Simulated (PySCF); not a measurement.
# C₂H₅Ge₂NO: core binding energies at several levels of theory, part 3 of 3

PySCF 2.14.0. Atoms count from 0. Earlier steps stand in the parts before.

## Step 10: Core-electron binding energies: SCAN, non-relativistic

The job: settings as JSON, then the geometry in Å.

```
{"job": {"kind": "xps", "x2c": false}, "charge": 0, "multiplicity": 1}
N      3.522052    -0.287695     0.204794
C      2.420165    -0.503675    -0.084616
Ge     0.567816    -0.861194    -0.502027
C     -0.630736    -0.301620     0.948557
Ge    -1.223822     1.126792    -0.290412
O     -0.081385     0.450526    -1.540426
H      0.487984    -2.250555    -1.140305
H     -1.401613    -1.035699     1.222051
H     -0.110772     0.044063     1.852918
H     -2.677071     1.030106    -0.783666
H     -0.833492     2.561751     0.096548
```

Method: delta-SCF UKS SCAN, pcX-2 on the ionised atom, pcseg-1 elsewhere, non-relativistic.

Output:

```text
ground state, core basis on atom 0 (N), 166 functions
  cycle   1  E = -4362.35863299  |g| = 9.44e-01
  cycle   2  E = -4361.15397661  |g| = 2.44e+00
  cycle   3  E = -4362.51814847  |g| = 3.68e-01
  cycle   4  E = -4362.54832276  |g| = 1.42e-01
  cycle   5  E = -4362.55295460  |g| = 5.93e-02
  cycle   6  E = -4362.55386730  |g| = 2.28e-02
  cycle   7  E = -4362.55396211  |g| = 1.04e-02
  cycle   8  E = -4362.55398410  |g| = 1.01e-03
  cycle   9  E = -4362.55398274  |g| = 3.53e-04
  E(ground) = -4362.82253914 Eh
hole in N 1s of atom 0
  cycle   1  E = -4346.96232751  |g| = 1.84e+00
  cycle   2  E = -4341.83073514  |g| = 2.95e+00
  cycle   3  E = -4346.53680321  |g| = 1.43e+00
  cycle   4  E = -4347.42726538  |g| = 7.50e-01
  cycle   5  E = -4347.60442553  |g| = 3.83e-01
  cycle   6  E = -4347.66125388  |g| = 1.35e-01
  cycle   7  E = -4347.67060278  |g| = 5.02e-02
  cycle   8  E = -4347.67176238  |g| = 3.05e-02
  cycle   9  E = -4347.67226156  |g| = 1.24e-02
  cycle  10  E = -4347.67238209  |g| = 5.34e-03
  cycle  11  E = -4347.67244563  |g| = 2.54e-03
  cycle  12  E = -4347.67245664  |g| = 8.13e-04
  cycle  13  E = -4347.67245723  |g| = 3.92e-04
  E(ion) = -4347.94092615 Eh   <S^2> = 0.8226   hole on atom = 1.000   binding energy = 404.949 eV
ground state, core basis on atom 1 (C), 166 functions
  cycle   1  E = -4362.54546739  |g| = 4.18e-02
  cycle   2  E = -4362.54497143  |g| = 5.07e-02
  cycle   3  E = -4362.54514303  |g| = 4.17e-02
  cycle   4  E = -4362.54554546  |g| = 4.54e-03
  cycle   5  E = -4362.54555652  |g| = 4.95e-04
  E(ground) = -4362.81748372 Eh
hole in C 1s of atom 1
  cycle   1  E = -4351.27366743  |g| = 1.50e+00
  cycle   2  E = -4345.32968751  |g| = 2.85e+00
  cycle   3  E = -4347.09784658  |g| = 1.98e+00
  cycle   4  E = -4351.47889284  |g| = 9.05e-01
  cycle   5  E = -4351.72309815  |g| = 4.79e-01
  cycle   6  E = -4351.71078226  |g| = 4.10e-01
  cycle   7  E = -4351.82609746  |g| = 9.94e-02
  cycle   8  E = -4351.82884764  |g| = 6.72e-02
  cycle   9  E = -4351.83150597  |g| = 1.11e-02
  cycle  10  E = -4351.83166566  |g| = 5.81e-03
  cycle  11  E = -4351.83174487  |g| = 3.70e-03
  cycle  12  E = -4351.83179680  |g| = 1.95e-03
  cycle  13  E = -4351.83180669  |g| = 7.58e-04
  cycle  14  E = -4351.83180651  |g| = 2.11e-04
  E(ion) = -4352.10183644 Eh   <S^2> = 0.8253   hole on atom = 1.000   binding energy = 291.588 eV
ground state, core basis on atom 3 (C), 166 functions
  cycle   1  E = -4362.54380882  |g| = 4.44e-02
  cycle   2  E = -4362.54304549  |g| = 6.21e-02
  cycle   3  E = -4362.54358836  |g| = 3.97e-02
  cycle   4  E = -4362.54394326  |g| = 7.96e-03
  cycle   5  E = -4362.54395442  |g| = 1.91e-03
  cycle   6  E = -4362.54395875  |g| = 3.47e-04
  E(ground) = -4362.81376403 Eh
hole in C 1s of atom 3
  cycle   1  E = -4351.27452991  |g| = 1.51e+00
  cycle   2  E = -4350.26208284  |g| = 2.01e+00
  cycle   3  E = -4351.73825249  |g| = 5.50e-01
  cycle   4  E = -4351.68904950  |g| = 6.42e-01
  cycle   5  E = -4351.86397025  |g| = 1.24e-01
  cycle   6  E = -4351.86637179  |g| = 1.03e-01
  cycle   7  E = -4351.87094362  |g| = 1.50e-02
  cycle   8  E = -4351.87104986  |g| = 5.89e-03
  cycle   9  E = -4351.87106986  |g| = 1.13e-03
  cycle  10  E = -4351.87107103  |g| = 4.51e-04
  E(ion) = -4352.13964219 Eh   <S^2> = 0.7716   hole on atom = 1.000   binding energy = 290.458 eV
ground state, core basis on atom 5 (O), 166 functions
  cycle   1  E = -4362.57193289  |g| = 8.37e-02
  cycle   2  E = -4362.56728022  |g| = 1.71e-01
  cycle   3  E = -4362.57271874  |g| = 2.57e-02
  cycle   4  E = -4362.57282095  |g| = 1.02e-02
  cycle   5  E = -4362.57283010  |g| = 7.73e-03
  cycle   6  E = -4362.57284576  |g| = 9.64e-04
  cycle   7  E = -4362.57284871  |g| = 2.32e-04
  E(ground) = -4362.83921701 Eh
hole in O 1s of atom 5
  cycle   1  E = -4341.98960880  |g| = 2.23e+00
  cycle   2  E = -4341.27935602  |g| = 2.35e+00
  cycle   3  E = -4342.69793448  |g| = 6.04e-01
  cycle   4  E = -4342.52683276  |g| = 7.88e-01
  cycle   5  E = -4342.83835777  |g| = 1.56e-01
  cycle   6  E = -4342.84840657  |g| = 5.88e-02
  cycle   7  E = -4342.85029058  |g| = 1.58e-02
  cycle   8  E = -4342.85042096  |g| = 4.57e-03
  cycle   9  E = -4342.85043272  |g| = 1.52e-03
  cycle  10  E = -4342.85043408  |g| = 2.72e-04
  E(ion) = -4343.11784826 Eh   <S^2> = 0.7648   hole on atom = 1.000   binding energy = 536.646 eV
```

It took 26 s on 1 thread of Intel Xeon Platinum 8488C, shared host; peak memory 0.62 GiB.

The holes in one table. −ε is the ground-state orbital energy:

```
     hole  stands for                                  environment  ΔSCF (eV)  −ε (eV)   ⟨S²⟩
N1s on N0          N0                             nitrile nitrogen     404.95    386.1  0.823
C1s on C1          C1                               nitrile carbon     291.59    274.4  0.825
C1s on C3          C3                       sp3 CH2 bonded to 2 Ge     290.46    274.3  0.772
O1s on O5          O5  oxygen bonded to 2 Ge, in a 4-membered ring     536.65    516.1  0.765
```

## Step 11: What came out

The summary covers parts 1 to 3.

```
                                                  quantity                    value
                                               point group                       C1
                      rotational constants (main isotopes)     3.73, 0.93, 0.90 GHz
                          C1s binding energies, SCAN/pcX-2  C1 291.67, C3 290.59 eV
                          N1s binding energies, SCAN/pcX-2             N0 405.13 eV
                          O1s binding energies, SCAN/pcX-2             O5 537.01 eV
                         C1s binding energies, B3LYP/pcX-2  C1 291.83, C3 290.62 eV
                         N1s binding energies, B3LYP/pcX-2             N0 405.22 eV
                         O1s binding energies, B3LYP/pcX-2             O5 536.75 eV
                          C1s binding energies, PBE0/pcX-2  C1 291.29, C3 290.15 eV
                          N1s binding energies, PBE0/pcX-2             N0 404.73 eV
                          O1s binding energies, PBE0/pcX-2             O5 536.28 eV
                           C1s binding energies, PBE/pcX-2  C1 290.76, C3 289.74 eV
                           N1s binding energies, PBE/pcX-2             N0 404.24 eV
                           O1s binding energies, PBE/pcX-2             O5 536.04 eV
C1s binding energies, HF/pcX-2 (standing for 1 of 2 atoms)             C3 290.37 eV
                            O1s binding energies, HF/pcX-2             O5 536.16 eV
                          C1s binding energies, SCAN/pcX-1  C1 291.70, C3 290.62 eV
                          N1s binding energies, SCAN/pcX-1             N0 405.18 eV
                          O1s binding energies, SCAN/pcX-1             O5 537.19 eV
                      C1s binding energies, SCAN/def2-TZVP  C1 292.13, C3 291.09 eV
                      N1s binding energies, SCAN/def2-TZVP             N0 405.71 eV
                      O1s binding energies, SCAN/def2-TZVP             O5 537.79 eV
        C1s binding energies, SCAN/pcX-2, non-relativistic  C1 291.59, C3 290.46 eV
        N1s binding energies, SCAN/pcX-2, non-relativistic             N0 404.95 eV
        O1s binding energies, SCAN/pcX-2, non-relativistic             O5 536.65 eV
```

What this shows: Single values in the summary come from the first sound run of each kind (SCAN/pcX-2), which need not be the best level. The start of the PBE0/def2-SVP relaxation was shaken at random by about 0.01 Å, so part of the energy gained, and of the first lengths quoted, undoes that. Relaxing lowered the energy by 0.094 eV in 7 steps; the close pair that moved most is Ge4–H9, from 1.500 to 1.538 Å. No frequency check was run at this level, so the end point may be a saddle. At B3LYP/pcX-2: C1 (nitrile carbon) binds its C1s electron 1.21 eV more tightly than C3 (sp3 CH2 bonded to 2 Ge). At PBE0/pcX-2: C1 (nitrile carbon) binds its C1s electron 1.14 eV more tightly than C3 (sp3 CH2 bonded to 2 Ge). At SCAN/pcX-1: C1 (nitrile carbon) binds its C1s electron 1.09 eV more tightly than C3 (sp3 CH2 bonded to 2 Ge). At SCAN/def2-TZVP: The C1s levels kept as sound span 1.05 eV, from C3 (sp3 CH2 bonded to 2 Ge) up to C1 (nitrile carbon). At SCAN/pcX-2, non-relativistic: C1 (nitrile carbon) binds its C1s electron 1.13 eV more tightly than C3 (sp3 CH2 bonded to 2 Ge).
